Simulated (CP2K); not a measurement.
**GFN0-xTB run of C2H4BBrF− (SMILES F/C=C/[BH2-]Br)**

What is the vertical singlet–triplet gap of C2H4BBrF− at GFN0-xTB? 

The results are computed with CP2K 2026.2.

3 further runs of the same task are left out: 3 set aside as unsound or not needed.

### 1 Starting point

The species is C2H4BBrF− (9 atoms), meant as a singlet with charge -1. SMILES: `F/C=C/[BH2-]Br`. The coordinates come from a GFN2-xTB relaxation. This is one conformer, not always the lowest.

Bond lengths: F1–C2 1.390 Å, C2–C3 1.312 Å, C3–B4 1.604 Å, B4–Br5 2.030 Å, C2–H6 1.080 Å, C3–H7 1.088 Å, B4–H8 1.209 Å, B4–H9 1.209 Å. Some angles: F1–C2–C3 122.8°, C2–C3–B4 127.5°, C3–B4–Br5 110.6°, F1–C2–H6 109.6°, C3–C2–H6 127.6°, C2–C3–H7 116.9°, B4–C3–H7 115.6°, C3–B4–H8 110.2°, C3–B4–H9 110.2°, Br5–B4–H8 107.4°.

### 2 Energy and gradient at GFN0-xTB

Input file qs.inp:

```
&GLOBAL
   PROJECT_NAME qs
   RUN_TYPE ENERGY_FORCE
   PRINT_LEVEL MEDIUM
&END GLOBAL
&FORCE_EVAL
   METHOD Quickstep
   &DFT
      CHARGE -1
      MULTIPLICITY 1
      &QS
         METHOD XTB
         EPS_DEFAULT 1.0E-10
         &XTB
            GFN_TYPE 0
            CHECK_ATOMIC_CHARGES F
         &END XTB
      &END QS
      &POISSON
         PERIODIC NONE
         POISSON_SOLVER ANALYTIC
      &END POISSON
      ! SCF settings
      &SCF
         SCF_GUESS ATOMIC
         EPS_SCF 1.0E-06
         MAX_SCF 150
         ADDED_MOS 8
         &DIAGONALIZATION
            ALGORITHM STANDARD
         &END DIAGONALIZATION
         &MIXING
            METHOD DIRECT_P_MIXING
            ALPHA 0.4
         &END MIXING
      &END SCF
      ! extra output
      &PRINT
         &MOMENTS
            PERIODIC F
            REFERENCE COM
            MAX_MOMENT 1
         &END MOMENTS
         &MO ON
            ENERGIES T
            OCCUPATION_NUMBERS T
            NDIGITS 6
            &EACH
               QS_SCF 0
            &END EACH
            ADD_LAST NUMERIC
         &END MO
         &HIRSHFELD OFF
         &END HIRSHFELD
      &END PRINT
   &END DFT
   &SUBSYS
      ! box in angstrom
      &CELL
         ABC [angstrom] 20.4 19.5 18.8
         PERIODIC NONE
      &END CELL
      &COORD
         SCALED T
         F    0.39185613   0.57430333   0.57396356
         C    0.45413162   0.55292282   0.55377793
         C    0.46445662   0.49703974   0.51652101
         B    0.53351740   0.46698538   0.49027473
         Br   0.60814387   0.52891821   0.52148165
         H    0.49020123   0.58882179   0.57329920
         H    0.42156936   0.46713000   0.50164601
         H    0.54302426   0.41117821   0.51628059
         H    0.53515809   0.46462179   0.42603644
      &END COORD
   &END SUBSYS
   ! extra output
   &PRINT
      &FORCES ON
      &END FORCES
   &END PRINT
&END FORCE_EVAL
```

On the command line:

```console
$ OMP_NUM_THREADS=1 cp2k.psmp qs.inp > qs.out
```

The log of the run, shortened:

```text
CP2K| version string:                                       CP2K version 2026.2
[...]
 GLOBAL| Method name                                                        CP2K
[...]
 GLOBAL| Run type                                                   ENERGY_FORCE
[...]
                             - Atoms:                                          9
[...]
                             - Spherical basis functions:                     33
[...]
 Number of electrons:                                                         30
[...]
 TB_DIPOLE| Moment [Debye]          0.39927884       2.49087260       1.50738947
 TB_DIPOLE| Derivative [a.u.]       0.00000000       0.00000000       0.00000000
[...]
 ENERGY| Total FORCE_EVAL ( QS ) energy [hartree]            -16.736239601565099
 FORCES| Atomic forces [hartree/bohr]
 FORCES|   Atom     x               y               z               |f|
 FORCES|      1  3.45207401E-02 -1.27799198E-02 -1.12177588E-02   3.84817614E-02
 FORCES|      2 -3.61054643E-02  1.08018417E-02  1.00774021E-02   3.90107468E-02
 FORCES|      3  2.31715843E-03 -2.44724841E-03 -1.46656714E-03   3.67546828E-03
 FORCES|      4 -1.06377255E-02  4.71571395E-04  8.75020138E-04   1.06840649E-02
 FORCES|      5  1.36514271E-02  6.96679795E-03  3.18399398E-03   1.56536115E-02
 FORCES|      6  1.61627251E-03  2.57295482E-03  1.45667944E-03   3.36962139E-03
 FORCES|      7 -1.54341504E-03 -2.00420559E-03 -1.16864827E-03   2.78652271E-03
 FORCES|      8 -1.80834528E-03 -1.24133525E-03 -1.47771813E-03   2.64474512E-03
 FORCES|      9 -2.01064811E-03 -2.34045678E-03 -2.62403302E-04   3.09665938E-03
 FORCES| Sum     1.53089347E-16  4.05491613E-16 -1.51679884E-16
 FORCES| Total atomic force                                       4.59202116E-16
[...]
```

Wall time 0.4 s (1 thread of Arm Neoverse N1, shared host); peak memory 0.14 GiB.

### 3 The triplet

Input file gas.inp:

```
&GLOBAL
   PROJECT_NAME gas
   RUN_TYPE ENERGY_FORCE
   PRINT_LEVEL MEDIUM
&END GLOBAL

&FORCE_EVAL
   METHOD QS
   &DFT
      CHARGE -1
      MULTIPLICITY 3
      LSD T
      &QS
         METHOD XTB
         EPS_DEFAULT 1.0E-10
         &XTB
            GFN_TYPE 0
            CHECK_ATOMIC_CHARGES F
         &END XTB
      &END QS
      &POISSON
         PERIODIC NONE
         POISSON_SOLVER ANALYTIC
      &END POISSON
      # SCF settings
      &SCF
         SCF_GUESS ATOMIC
         EPS_SCF 1.0E-06
         MAX_SCF 150
         ADDED_MOS 8
         &DIAGONALIZATION
            ALGORITHM STANDARD
         &END DIAGONALIZATION
         &MIXING
            METHOD DIRECT_P_MIXING
            ALPHA 0.4
         &END MIXING
      &END SCF
      &PRINT
         &MOMENTS
            PERIODIC F
            REFERENCE COM
            MAX_MOMENT 1
         &END MOMENTS
         &MO ON
            ENERGIES T
            OCCUPATION_NUMBERS T
            NDIGITS 6
            &EACH
               QS_SCF 0
            &END EACH
            ADD_LAST NUMERIC
         &END MO
         &HIRSHFELD OFF
         &END HIRSHFELD
      &END PRINT
   &END DFT
   &SUBSYS
      # vacuum box
      &CELL
         ABC 20.4 19.5 18.8
         PERIODIC NONE
      &END CELL
      &COORD
         SCALED T
         F    0.39185613   0.57430333   0.57396356
         C    0.45413162   0.55292282   0.55377793
         C    0.46445662   0.49703974   0.51652101
         B    0.53351740   0.46698538   0.49027473
         Br   0.60814387   0.52891821   0.52148165
         H    0.49020123   0.58882179   0.57329920
         H    0.42156936   0.46713000   0.50164601
         H    0.54302426   0.41117821   0.51628059
         H    0.53515809   0.46462179   0.42603644
      &END COORD
   &END SUBSYS
   # extra output
   &PRINT
      &FORCES ON
      &END FORCES
   &END PRINT
&END FORCE_EVAL
```

On the command line:

```console
$ OMP_NUM_THREADS=1 cp2k.psmp -i gas.inp > gas.out 2>&1
```

The log of the run, shortened:

```text
CP2K| version string:                                       CP2K version 2026.2
[...]
 GLOBAL| Method name                                                        CP2K
[...]
 GLOBAL| Run type                                                   ENERGY_FORCE
[...]
                             - Atoms:                                          9
[...]
                             - Spherical basis functions:                     33
[...]
 Number of electrons:                                                         16
[...]
 TB_DIPOLE| Moment [Debye]          9.12617577       2.22999678       0.45238161
 TB_DIPOLE| Derivative [a.u.]       0.00000000       0.00000000       0.00000000
[...]
 ENERGY| Total FORCE_EVAL ( QS ) energy [hartree]            -16.565318196050661
 FORCES| Atomic forces [hartree/bohr]
 FORCES|   Atom     x               y               z               |f|
 FORCES|      1  1.69465797E-02 -8.51069006E-03 -6.83552459E-03   2.01579465E-02
 FORCES|      2 -4.46023719E-02  1.48014776E-01  9.65952990E-02   1.82286580E-01
 FORCES|      3  2.91274827E-02 -1.44814281E-01 -9.34771655E-02   1.74807227E-01
 FORCES|      4 -1.35323271E-02  1.23046911E-02  9.10117423E-03   2.04294070E-02
 FORCES|      5  8.06033465E-03 -1.01451918E-03 -1.45158599E-03   8.25259630E-03
 FORCES|      6  1.65968874E-03  2.59977013E-03  1.53887024E-03   3.44695417E-03
 FORCES|      7 -1.58343680E-03 -2.07361215E-03 -1.18202749E-03   2.86431989E-03
 FORCES|      8  2.02987354E-03 -2.60579218E-03 -3.29777606E-03   4.66753323E-03
 FORCES|      9  1.89417649E-03 -3.90034230E-03 -9.91263799E-04   4.44782852E-03
 FORCES| Sum     5.97178557E-16  9.80118764E-17  1.30104261E-17
 FORCES| Total atomic force                                       6.05308044E-16
[...]
```

It took 0.4 s on 1 thread of Arm Neoverse N1, shared host; peak memory 0.14 GiB.

### 4 Results

Level: GFN0-xTB.

| quantity | value |
| --- | --- |
| singlet: total energy | -16.73624 Eh |
| singlet: HOMO energy | -11.23 eV |
| singlet: LUMO energy | -6.58 eV |
| singlet: HOMO–LUMO gap | 4.65 eV |
| singlet: dispersion energy | -6.88 kJ/mol |
| singlet: largest force on an atom | 2.006 eV/Å |
| triplet: total energy | -16.56532 Eh |
| triplet: HOMO energy (highest over α and β) | -6.58 eV |
| triplet: dispersion energy | -6.88 kJ/mol |
| triplet: largest force on an atom | 9.374 eV/Å |
| vertical energy of the triplet above the singlet | 4.651 eV |

In words: The method runs without spin polarisation, so open shells lack the exchange term that lowers high spin: such gaps come out too high and can have the wrong sign. The largest force (singlet) is 2.01 eV/Å: the shape isn't a stationary point for this species at this level. At this shape the triplet lies 4.65 eV (107 kcal/mol) above the singlet. For an anion a state so high probably lies above electron detachment.
